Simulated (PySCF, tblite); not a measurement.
# C₂H₈AsB₂O radical: geometry, infrared bands and EPR parameters

What infrared bands and EPR parameters should C₂H₈AsB₂O radical (`BOB([AsH2])C[CH2]`) show?

Computed with tblite 0.8.0 and PySCF 2.14.0, with density-fitted response routines of our own, on a single molecule in the gas phase. Atoms count from 0, in the outputs and in this text.

## (1) Starting geometry

14 atoms, charge 0, multiplicity 2; geometry from: force field or distance geometry start.

Bonds of the start (Å): B0–O1 1.46, O1–B2 1.48, B2–As3 2.04, B2–C4 1.56, C4–C5 1.50, B0–H6 1.20, B0–H7 1.19, As3–H8 1.54, As3–H9 1.55, C4–H10 1.13, C4–H11 1.12, C5–H12 1.12, C5–H13 1.12.

## (2) Optimising the geometry with GFN2-xTB

Job settings and geometry (Å):

```
{"job": {"kind": "relax", "xc": "GFN2-xTB", "basis": "xTB"}, "charge": 0, "multiplicity": 2}
B     -2.420700    -0.875300     0.356700
O     -1.274600    -1.224400    -0.484300
B     -0.176500    -0.286100    -0.173600
As    -0.741500     1.653600     0.070700
C      1.281100    -0.776800    -0.434400
C      2.330600     0.261500    -0.147000
H     -3.176500     0.006900     0.048900
H     -2.839300    -1.766700     1.024400
H     -0.511800     2.522700    -1.177400
H     -0.240000     2.276100     1.402900
H      1.408700    -1.051600    -1.519700
H      1.435300    -1.727800     0.129900
H      1.797800     1.115700     0.351300
H      3.126700    -0.128400     0.529600
```

The run is started by

```console
OMP_NUM_THREADS=1 python probes_run.py task.json out
```

One launch serves the whole session: the jobs run in the order shown.

The log of the run:

```text
step      E/eV     max force
  0    -466.18190    4.459
  1    -466.92494    2.908
  2    -467.62220    4.713
  3    -467.90142    1.660
  4    -468.09022    1.197
  5    -468.20241    1.327
  6    -468.31356    1.129
  7    -468.38927    0.741
  8    -468.44574    0.617
  9    -468.49296    0.770
 10    -468.55113    0.785
 11    -468.59378    0.478
 12    -468.62913    0.487
 13    -468.67173    0.716
 14    -468.71365    0.731
 15    -468.74847    0.690
 16    -468.78036    0.524
 17    -468.80540    0.443
 18    -468.83099    0.622
 19    -468.85957    0.614
 20    -468.88547    0.468
 21    -468.90775    0.345
 22    -468.92749    0.368
 23    -468.94480    0.344
 24    -468.96153    0.513
 25    -468.98489    0.546
 26    -469.01909    0.681
 27    -469.06173    0.597
 28    -469.08154    0.523
 29    -469.12560    0.664
 30    -469.15873    1.372
 31    -469.19103    0.686
 32    -469.21657    0.455
 33    -469.23172    0.348
 34    -469.24367    0.453
 35    -469.25846    0.355
 36    -469.26710    0.261
 37    -469.27594    0.242
 38    -469.28571    0.392
 39    -469.30056    0.537
 40    -469.31839    0.464
 41    -469.33567    0.239
 42    -469.34867    0.301
 43    -469.35531    0.267
 44    -469.35855    0.451
 45    -469.36611    0.192
 46    -469.36948    0.134
 47    -469.37399    0.175
 48    -469.37736    0.185
 49    -469.38030    0.112
 50    -469.38224    0.140
 51    -469.38441    0.137
 52    -469.38669    0.137
 53    -469.38854    0.133
 54    -469.39006    0.123
 55    -469.39190    0.116
 56    -469.39467    0.155
 57    -469.39856    0.196
 58    -469.40219    0.177
 59    -469.40470    0.220
 60    -469.40672    0.171
 61    -469.40967    0.160
 62    -469.41512    0.110
 63    -469.41696    0.093
 64    -469.41912    0.121
 65    -469.42069    0.116
 66    -469.42260    0.105
 67    -469.42494    0.106
 68    -469.42673    0.123
 69    -469.42854    0.108
 70    -469.43002    0.129
 71    -469.43151    0.116
 72    -469.43254    0.068
 73    -469.43328    0.101
 74    -469.43375    0.066
 75    -469.43433    0.066
 76    -469.43477    0.050
 77    -469.43511    0.073
 78    -469.43550    0.051
 79    -469.43591    0.056
 80    -469.43621    0.034
 81    -469.43637    0.034
 82    -469.43646    0.025
 83    -469.43658    0.035
 84    -469.43672    0.035
 85    -469.43686    0.029
 86    -469.43697    0.031
 87    -469.43709    0.033
 88    -469.43725    0.032
 89    -469.43746    0.035
 90    -469.43767    0.037
 91    -469.43784    0.028
 92    -469.43795    0.021
 93    -469.43801    0.014
 94    -469.43804    0.009
```

Hardware: 1 thread of Arm Neoverse V1, shared host.

Along the way: (not every step is listed)

```csv
step,energy from step 0 (eV),largest force (eV/Å)
0,0.0000,4.4592
1,-0.7430,2.9079
2,-1.4403,4.7132
3,-1.7195,1.6598
4,-1.9083,1.1975
5,-2.0205,1.3267
6,-2.1317,1.1290
7,-2.2074,0.7409
8,-2.2638,0.6168
16,-2.5985,0.5239
24,-2.7796,0.5131
32,-3.0347,0.4552
40,-3.1365,0.4641
48,-3.1955,0.1845
56,-3.2128,0.1549
64,-3.2372,0.1211
72,-3.2506,0.0677
80,-3.2543,0.0342
88,-3.2554,0.0320
89,-3.2556,0.0349
90,-3.2558,0.0371
91,-3.2559,0.0280
92,-3.2561,0.0211
93,-3.2561,0.0136
94,-3.2561,0.0094
```

Close pairs (by a distance rule), those that changed most:

```csv
bond,before (Å),after (Å),change (Å)
O1–B2,1.477,1.291,-0.186
B0–O1,1.464,1.304,-0.160
B2–C4,1.560,1.643,+0.083
C5–H12,1.123,1.074,-0.049
As3–H9,1.554,1.505,-0.049
C4–C5,1.504,1.462,-0.042
C5–H13,1.115,1.073,-0.042
As3–H8,1.538,1.506,-0.032
```

The end geometry stands in the next job.

## (3) Infrared spectrum with GFN2-xTB

Job settings and geometry (Å):

```
{"job": {"kind": "ir", "xc": "GFN2-xTB", "basis": "xTB"}, "charge": 0, "multiplicity": 2}
B     -2.482140    -1.434145     0.237971
O     -1.497817    -0.585300     0.135257
B     -0.472875     0.185517    -0.016407
As    -0.620621     2.218380     0.323631
C      0.941191    -0.503573    -0.490429
C      2.150215     0.130168     0.032854
H     -3.150090    -1.651594    -0.708948
H     -2.686971    -1.957701     1.273912
H      0.310767     2.558342    -0.809661
H      0.575619     2.203898     1.236377
H      0.933827    -0.458700    -1.585157
H      0.898653    -1.556302    -0.195804
H      2.579121     0.981885    -0.461689
H      2.520442    -0.131349     1.005927
```

The log of the run:

```text
mode    cm-1     km/mol
  1     -52.1      0.44
  2      72.7      0.87
  3     108.3      1.18
  4     132.5      2.34
  5     154.4      1.31
  6     219.7      0.37
  7     270.8      0.53
  8     287.3      6.82
  9     328.4      5.49
 10     401.3     13.80
 11     441.9      5.93
 12     482.0     78.37
 13     661.6     49.58
 14     680.2     14.90
 15     759.8     10.36
 16     834.3     52.77
 17     858.6     73.50
 18     946.2     57.39
 19     948.7      8.69
 20    1011.1     94.86
 21    1062.1     59.93
 22    1141.5     10.46
 23    1185.8     12.54
 24    1215.3      8.87
 25    1238.7     11.22
 26    1400.2      4.45
 27    1456.0      3.46
 28    1581.2    185.94
 29    1890.3    864.92
 30    1898.4    494.99
 31    2549.9    191.21
 32    2565.0    161.61
 33    2913.4     33.14
 34    2935.0     39.23
 35    3112.6     17.94
 36    3153.8     41.56
```

Which atoms move in the most intense modes:

```csv
cm⁻¹,km/mol,atoms
482,78.4,"C5 25 %, H13 21 %, H12 21 %, B2 11 %"
859,73.5,"H7 35 %, H6 35 %, B0 25 %"
1011,94.9,"H8 49 %, H9 48 %"
1581,185.9,"O1 58 %, B2 22 %, B0 18 %"
1890,864.9,"H8 76 %, H9 23 %"
1898,495.0,"H9 76 %, H8 23 %"
2550,191.2,"H6 58 %, H7 38 %"
2565,161.6,"H7 55 %, H6 34 %, B0 11 %"
```

## (4) g tensor and hyperfine couplings: B3LYP/def2-TZVP-core+pcH-1

The job, as its differences from that of step 3:

```diff
@@ -1,2 +1,2 @@
-{"job": {"kind": "ir", "xc": "GFN2-xTB", "basis": "xTB"}, "charge": 0, "multiplicity": 2}
+{"job": {"kind": "epr", "basis": "pcH-1"}, "charge": 0, "multiplicity": 2}
 B     -2.482140    -1.434145     0.237971
```

With the program's defaults for keys left out, this is: UKS B3LYP, def2-TZVP-core on As, pcH-1 on B C H O, non-relativistic, mean-field spin-orbit, GIAO.

The log of the run:

```text
UKS, coarse grid
  cycle   1  E = -2441.79346042  |g| = 1.42e+00
  cycle   2  E = -2441.63158684  |g| = 1.00e+00
  cycle   3  E = -2441.79741499  |g| = 6.08e-01
  cycle   4  E = -2441.91172448  |g| = 1.03e-01
  cycle   5  E = -2441.91375822  |g| = 3.23e-02
  cycle   6  E = -2441.91414552  |g| = 6.07e-03
  cycle   7  E = -2441.91416705  |g| = 1.33e-03
  cycle   8  E = -2441.91416832  |g| = 6.67e-04
UKS, final grid
  cycle   1  E = -2441.91415486  |g| = 8.46e-04
  cycle   2  E = -2441.91415450  |g| = 1.17e-03
  cycle   3  E = -2441.91415526  |g| = 7.23e-05
  cycle   4  E = -2441.91415527  |g| = 4.02e-05
  cycle   5  E = -2441.91415527  |g| = 1.93e-05
E = -2441.91415527 Eh   <S^2> = 0.7538 (exact 0.7500)
g shifts (ppm)      1          2          3
  rmc          -140       -140       -140
  gc             10         29         15
  oz_so       -1584        892       6423
  total       -1714        781       6298
hyperfine (MHz)  atom isotope    a_iso     a_fc   dipolar eigenvalues
    0   11B       1.34       1.33     -0.95     -0.26      1.21
    1   17O      -2.68      -2.69     -1.91      0.54      1.37
    2   11B     119.21     119.28     -5.43     -4.55      9.98
    3  75As      -5.84      -5.47     -7.02     -4.57     11.59
    4   13C     -32.58     -32.60     -3.66      0.38      3.28
    5   13C      95.03      95.14    -79.74    -78.93    158.67
    6    1H      -1.35      -1.35     -0.69     -0.38      1.08
    7    1H      -1.22      -1.22     -0.60     -0.47      1.07
    8    1H      -0.64      -0.65     -2.21     -2.14      4.35
    9    1H       1.74       1.75     -4.20     -3.03      7.23
   10    1H      52.68      52.67     -4.73     -4.32      9.05
   11    1H      40.53      40.52     -4.76     -4.17      8.93
   12    1H     -61.24     -61.25    -38.20     -0.33     38.54
   13    1H     -60.78     -60.80    -38.42     -0.09     38.52
```

Wall time 2.3 min (1 thread of Arm Neoverse V1, shared host); peak memory 1.2 GiB.

Principal g values 2.00061, 2.00310, 2.00862; g(iso) = 2.00411, against 2.00232 for a free electron.

Mean a(iso) over the nuclei that a row names, and the largest dipolar term of the row (other rows stand at the frozen geometry):

```csv
nuclei,isotope,a(iso) (MHz),"a(iso) (G, at g = 2.0023)",largest dipolar term (MHz)
B2,11B,119.2,42.5,10.0
C5,13C,95.0,33.9,158.7
"H12, H13",1H,-61.0,-21.8,38.5
"H10, H11",1H,46.6,16.6,9.1
C4,13C,-32.6,-11.6,-3.7
As3,75As,-5.8,-2.1,11.6
O1,17O,-2.7,-1.0,-1.9
B0,11B,1.3,0.5,1.2
"H6, H7",1H,-1.3,-0.5,1.1
"H8, H9",1H,0.6,0.2,7.2
```

Mulliken spin populations:

B0 0.01; O1 0.00; B2 0.07; As3 0.01; C4 -0.09; C5 1.05; H6 0.00; H7 0.00; H8 0.00; H9 0.00; H10 0.02; H11 0.02; H12 -0.04; H13 -0.04

In first order the couplings over 0.8 MHz of 11B, 1H, 75As give 1728 distinct lines over 213.0 G, if the averaged nuclei exchange fast; the same motion can average rows kept apart here too.

Orbitals, density, ELF and potential are computed afterwards from the orbital file.

ELF in a plane through or near 7 of the atoms.

Values, 10 rows by 14 columns:
```
0.00 0.00 0.00 0.00 0.00 0.02 0.21 0.13 0.00 0.00 0.00 0.00 0.00 0.00
0.00 0.00 0.00 0.00 0.02 0.44 0.92 0.96 0.64 0.00 0.00 0.00 0.00 0.00
0.00 0.00 0.00 0.01 0.08 0.42 0.31 0.79 0.74 0.01 0.00 0.00 0.00 0.00
0.00 0.00 0.00 0.01 0.12 0.48 0.34 0.65 0.06 0.11 0.04 0.04 0.00 0.00
0.00 0.00 0.00 0.06 0.05 0.04 0.51 0.29 0.79 0.84 0.24 0.59 0.06 0.00
0.00 0.00 0.04 0.98 0.98 0.63 0.72 0.71 0.71 0.84 0.11 0.69 0.07 0.00
0.00 0.00 0.01 0.56 0.81 0.74 0.41 0.87 0.02 0.14 0.11 0.11 0.01 0.00
0.00 0.00 0.00 0.29 0.70 0.34 0.52 0.99 0.44 0.00 0.00 0.00 0.00 0.00
0.00 0.00 0.00 0.00 0.03 0.01 0.01 0.11 0.00 0.00 0.00 0.00 0.00 0.00
0.00 0.00 0.00 0.00 0.00 0.00 0.00 0.00 0.00 0.00 0.00 0.00 0.00 0.00
```
The map spans 12.2 Å across and 9.7 Å up, centred on the molecule. Atoms in the plane (x, y in Å): B0 (2.9, 0.0), O1 (1.6, 0.3), B2 (0.3, 0.4), As3 (-0.6, 2.3), C4 (-0.6, -1.0), H11 (0.0, -1.8), H12 (-2.7, -0.5).

On the surface of density 0.002 e/bohr³ the electrostatic potential runs from -0.64 V near As3 to 1.33 V near B0.

The spin density lies nearest to C5 62 %; H12, H13 about 10 % each.

## (5) Summary of results

| quantity | value |
| --- | --- |
| strongest single infrared mode (GFN2-xTB) | 1890 cm⁻¹, 865 km/mol |
| zero-point energy (GFN2-xTB) | 58.5 kcal/mol |
| g(iso) (B3LYP) | 2.00411 |
| ⟨S²⟩ | 0.754 (exact 0.75) |
| largest a(iso) (averaged by class) | 11B on B2, 119.2 MHz |
| potential on the surface of density 0.002 e/bohr³, 1st and 99th percentile | -0.64 V and 1.33 V |

Over 94 steps the energy fell by 3.256 eV; of the close pairs, O1–B2 changed most, 1.477 to 1.291 Å. The lowest mode is imaginary (52i cm⁻¹), so the xTB geometry is not a minimum: the zero-point energy counts the real modes alone, and all values at this geometry belong to a saddle point. The strongest single mode, at 1890 cm⁻¹, moves mainly H8. Unscaled tight-binding wavenumbers are off by several per cent, some by more. Its intensities can rank the bands wrongly. C5 carries the largest spin population, 1.05 e. The isotropic g lies 1.8 ppt above the free-electron value. The hyperfine terms hold no scalar relativity, which the heavier nuclei need. The conformer search (at its own cheap level) found a structure 7.0 kcal/mol lower, so these spectra needn't be the molecule's.
